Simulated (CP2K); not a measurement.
# C2H5AlO (SMILES [CH3][Al]1[CH2][O]1): MNDO

Aim: the vertical singlet–triplet gap of C2H5AlO at MNDO, from 2 runs. 

Program for the calculation: CP2K 2026.2.

3 further runs of the same task are left out: 1 that didn't finish, 2 set aside as unsound or not needed.

### Step 1. The structure to begin with

C2H5AlO: 9 atoms, total charge 0, spin state singlet. As SMILES, `[CH3][Al]1[CH2][O]1`. The coordinates come from a PBE0-D4/def2-TZVP relaxation.

Bond lengths: C1–Al2 1.934 Å, Al2–C3 1.883 Å, Al2–O4 1.707 Å, C3–O4 1.488 Å, C1–H5 1.093 Å, C1–H6 1.091 Å, C1–H7 1.094 Å, C3–H8 1.091 Å, C3–H9 1.091 Å. Some angles: C1–Al2–C3 171.7°, C1–Al2–O4 139.6°, C3–Al2–O4 48.7°, Al2–C3–O4 59.5°, Al2–O4–C3 71.8°, Al2–C1–H5 110.3°, Al2–C1–H6 112.2°, Al2–C1–H7 110.1°, Al2–C3–H8 123.8°, Al2–C3–H9 123.8°.

### Step 2. Energy and gradient at MNDO

The input, molecule.xyz:

```xyz
9

C     -0.670900     1.320200    -1.081500
Al     0.051300    -0.076700     0.044200
C      0.678700    -1.280200     1.349300
O      0.789300    -1.609500    -0.097900
H      0.039700     1.575000    -1.872100
H     -0.900200     2.226000    -0.517500
H     -1.591200     0.976800    -1.562100
H      0.038500    -1.980500     1.887700
H      1.653200    -1.197400     1.832800
```

The input, job.inp:

```
&GLOBAL
  PROJECT job
  RUN_TYPE ENERGY_FORCE
  PRINT_LEVEL MEDIUM
&END GLOBAL
&FORCE_EVAL
  METHOD QS
  &DFT
    CHARGE 0
    MULTIPLICITY 1
    &QS
      METHOD MNDO
      EPS_DEFAULT 1.0E-10
      &SE
        &COULOMB
          CUTOFF [angstrom] 50
          RC_RANGE [angstrom] 0
        &END COULOMB
        &EXCHANGE
          CUTOFF [angstrom] 50
          RC_RANGE [angstrom] 0
        &END EXCHANGE
      &END SE
    &END QS
    &POISSON
      PERIODIC NONE
      POISSON_SOLVER ANALYTIC
    &END POISSON
    &SCF
      SCF_GUESS ATOMIC
      EPS_SCF 1.0E-06
      MAX_SCF 80
      &DIAGONALIZATION
        ALGORITHM STANDARD
      &END DIAGONALIZATION
      &MIXING
        METHOD DIRECT_P_MIXING
        ALPHA 0.4
      &END MIXING
    &END SCF
    &PRINT
      &MOMENTS
        PERIODIC F
        REFERENCE COM
        MAX_MOMENT 1
      &END MOMENTS
      &MO ON
        ENERGIES T
        OCCUPATION_NUMBERS T
        NDIGITS 6
        &EACH
          QS_SCF 0
        &END EACH
        ADD_LAST NUMERIC
      &END MO
      &HIRSHFELD OFF
      &END HIRSHFELD
    &END PRINT
  &END DFT
  &SUBSYS
    &CELL
      ABC [angstrom] 19.2 20.2 19.8
      PERIODIC NONE
    &END CELL
    &TOPOLOGY
      COORD_FILE_NAME molecule.xyz
      COORD_FILE_FORMAT XYZ
      &CENTER_COORDINATES
      &END CENTER_COORDINATES
    &END TOPOLOGY
  &END SUBSYS
  &PRINT
    &FORCES ON
    &END FORCES
  &END PRINT
&END FORCE_EVAL
```

The run is started by

```sh
$ OMP_NUM_THREADS=1 cp2k.psmp -i job.inp -o job.out
```

Standard output (excerpt; [...] marks lines left out):

```text
CP2K| version string:                                       CP2K version 2026.2
[...]
 GLOBAL| Method name                                                        CP2K
[...]
 GLOBAL| Run type                                                   ENERGY_FORCE
[...]
                             - Atoms:                                          9
[...]
                             - Spherical basis functions:                     21
[...]
 Number of electrons:                                                         22
[...]
     1 P_Mix/Diag. 0.40E+00    0.0     0.78472026       -19.5890161048 -1.96E+01
[...]
    17 DIIS/Diag.  0.23E-06    0.0     0.00000040       -25.5927791608 -1.27E-11
  *** SCF run converged in    17 steps ***
  Core-core repulsion energy [eV]:                           1145.85866296952236
  Core Hamiltonian energy [eV]:                             -1101.88981225897965
  Two-electron integral energy [eV]:                        -1480.76757682276275
  Electronic energy [eV]:                                   -1842.27360067036125
  Total energy [eV]:                                         -696.41493770083866
  Atomic reference energy [eV]:                               695.03266912568768
  Heat of formation [kcal/mol]:                               -31.87587311931996
[...]
 SE_DIPOLE| Moment [Debye]          1.13294408      -2.34194206      -0.16881894
 SE_DIPOLE| Derivative [a.u.]       0.00000000       0.00000000       0.00000000
 ENERGY| Total FORCE_EVAL ( QS ) energy [hartree]            -25.592779160809172
 FORCES| Atomic forces [hartree/bohr]
 FORCES|   Atom     x               y               z               |f|
 FORCES|      1  1.48972460E-02 -3.00650276E-02  2.24758899E-02   4.03856342E-02
 FORCES|      2  3.80958593E-03 -8.40397190E-03 -2.45069626E-03   9.54702052E-03
 FORCES|      3 -9.39339236E-03  1.40369960E-02 -7.88982591E-02   8.06858622E-02
 FORCES|      4 -1.15820580E-02  2.74585610E-02  5.13215441E-02   5.93465882E-02
 FORCES|      5  7.96951388E-03  9.01239126E-04 -5.01992025E-03   9.46176425E-03
 FORCES|      6 -7.06574829E-04  6.39367623E-03  7.14905833E-03   9.61703586E-03
 FORCES|      7 -7.67424282E-03 -5.24392347E-03 -2.14685128E-03   9.53948146E-03
 FORCES|      8 -4.78367348E-03 -5.50716874E-03  3.99473248E-03   8.31687003E-03
 FORCES|      9  7.46359569E-03  4.29619303E-04  3.57450204E-03   8.28654923E-03
 FORCES| Sum     1.38777878E-16 -1.78676518E-16 -8.74300632E-16
 FORCES| Total atomic force                                       9.03098108E-16
[...]
```

Wall time 1.1 s (1 thread of AMD EPYC 7R43 (Zen 3), shared host); peak memory 0.18 GiB.

### Step 3. The triplet, same level

molecule.xyz is that of step 2.

The input, run.inp:

```
&GLOBAL
  PROJECT_NAME run
  RUN_TYPE ENERGY_FORCE
  PRINT_LEVEL MEDIUM
&END GLOBAL

&FORCE_EVAL
  METHOD QS
  &DFT
    MULTIPLICITY 3
    SPIN_POLARIZED T
    &QS
      METHOD MNDO
      EPS_DEFAULT 1.0E-10
      &SE
        &COULOMB
          CUTOFF [angstrom] 50
          RC_RANGE [angstrom] 0
        &END COULOMB
        &EXCHANGE
          CUTOFF [angstrom] 50
          RC_RANGE [angstrom] 0
        &END EXCHANGE
      &END SE
    &END QS
    &POISSON
      PERIODIC NONE
      POISSON_SOLVER ANALYTIC
    &END POISSON
    &SCF
      SCF_GUESS ATOMIC
      EPS_SCF 1.0E-06
      MAX_SCF 50
      &OT
        MINIMIZER DIIS
        PRECONDITIONER FULL_ALL
      &END OT
      &OUTER_SCF
        EPS_SCF 1.0E-06
        MAX_SCF 5
      &END OUTER_SCF
    &END SCF
    &PRINT
      &MOMENTS
        PERIODIC F
        REFERENCE COM
        MAX_MOMENT 1
      &END MOMENTS
      &MO_CUBES
        NLUMO 5
        NHOMO -1
        WRITE_CUBE F
      &END MO_CUBES
      &HIRSHFELD OFF
      &END HIRSHFELD
    &END PRINT
  &END DFT
  &SUBSYS
    &CELL
      ABC 19.2 20.2 19.8
      PERIODIC NONE
    &END CELL
    &TOPOLOGY
      COORD_FILE_NAME molecule.xyz
      COORD_FILE_FORMAT XYZ
      &CENTER_COORDINATES
      &END CENTER_COORDINATES
    &END TOPOLOGY
  &END SUBSYS
  &PRINT
    &FORCES ON
    &END FORCES
  &END PRINT
&END FORCE_EVAL
```

The run is started by

```sh
$ OMP_NUM_THREADS=1 cp2k.psmp -i run.inp -o run.out
```

Standard output (excerpt; [...] marks lines left out):

```text
CP2K| version string:                                       CP2K version 2026.2
[...]
 GLOBAL| Method name                                                        CP2K
[...]
 GLOBAL| Run type                                                   ENERGY_FORCE
[...]
                             - Atoms:                                          9
[...]
                             - Spherical basis functions:                     21
[...]
 Number of electrons:                                                         12
[...]
     1 OT DIIS     0.15E+00    0.0     0.23008345       -20.7758905917 -2.08E+01
[...]
    10 OT DIIS     0.15E+00    0.0     0.00000099       -25.5099273100 -1.57E-10
  *** SCF run converged in    10 steps ***
  Core-core repulsion energy [eV]:                           1145.85866296952236
  Core Hamiltonian energy [eV]:                             -1097.10423668749286
  Two-electron integral energy [eV]:                        -1485.82970093242716
  Electronic energy [eV]:                                   -1840.01908715370655
  Total energy [eV]:                                         -694.16042418418408
  Atomic reference energy [eV]:                               695.03266912568768
  Heat of formation [kcal/mol]:                                20.11444778833974
[...]
 ENERGY| Total FORCE_EVAL ( QS ) energy [hartree]            -25.509927310408880
 FORCES| Atomic forces [hartree/bohr]
 FORCES|   Atom     x               y               z               |f|
 FORCES|      1  1.26848283E-02 -2.71119142E-02  1.00585663E-02   3.15774527E-02
 FORCES|      2 -3.26139567E-02  6.37933547E-02 -5.70283286E-02   9.15723350E-02
 FORCES|      3  5.02043432E-02 -1.08482777E-01 -7.00053363E-02   1.38527023E-01
 FORCES|      4 -1.93427810E-02  4.72546671E-02  1.07802710E-01   1.19283574E-01
 FORCES|      5  8.16754595E-03  2.01471500E-03 -6.08859320E-03   1.03845486E-02
 FORCES|      6 -2.49024942E-04  5.46083685E-03  7.75290796E-03   9.48632355E-03
 FORCES|      7 -8.54945274E-03 -4.78643252E-03 -2.65902374E-03   1.01525113E-02
 FORCES|      8 -1.47056693E-02  6.27391316E-03  5.41336681E-03   1.68796694E-02
 FORCES|      9  4.40416721E-03  1.55836366E-02  4.75373080E-03   1.68773332E-02
 FORCES| Sum    -3.88578059E-16  3.69496100E-16  3.60822483E-16
 FORCES| Total atomic force                                       6.46307311E-16
[...]
```

Wall time 2.8 s (1 thread of AMD EPYC 7R43 (Zen 3), shared host); peak memory 0.18 GiB.

### Step 4. Outcome

At MNDO:

| quantity | value |
| --- | --- |
| singlet: total energy | -25.59278 Eh |
| singlet: dipole moment | 2.61 D |
| singlet: HOMO energy | -9.23 eV |
| singlet: heat of formation at this unrelaxed shape | -31.9 kcal/mol |
| singlet: largest force on an atom | 4.149 eV/Å |
| triplet: total energy | -25.50993 Eh |
| triplet: dipole moment | 1.21 D |
| triplet: heat of formation at this unrelaxed shape | 20.1 kcal/mol |
| triplet: largest force on an atom | 7.123 eV/Å |
| vertical energy of the triplet above the singlet | 2.255 eV |

In words: At this shape the triplet lies 2.25 eV (218 kJ/mol) above the singlet. The largest force (singlet) is 4.15 eV/Å: the shape isn't a stationary point for this species at this level.
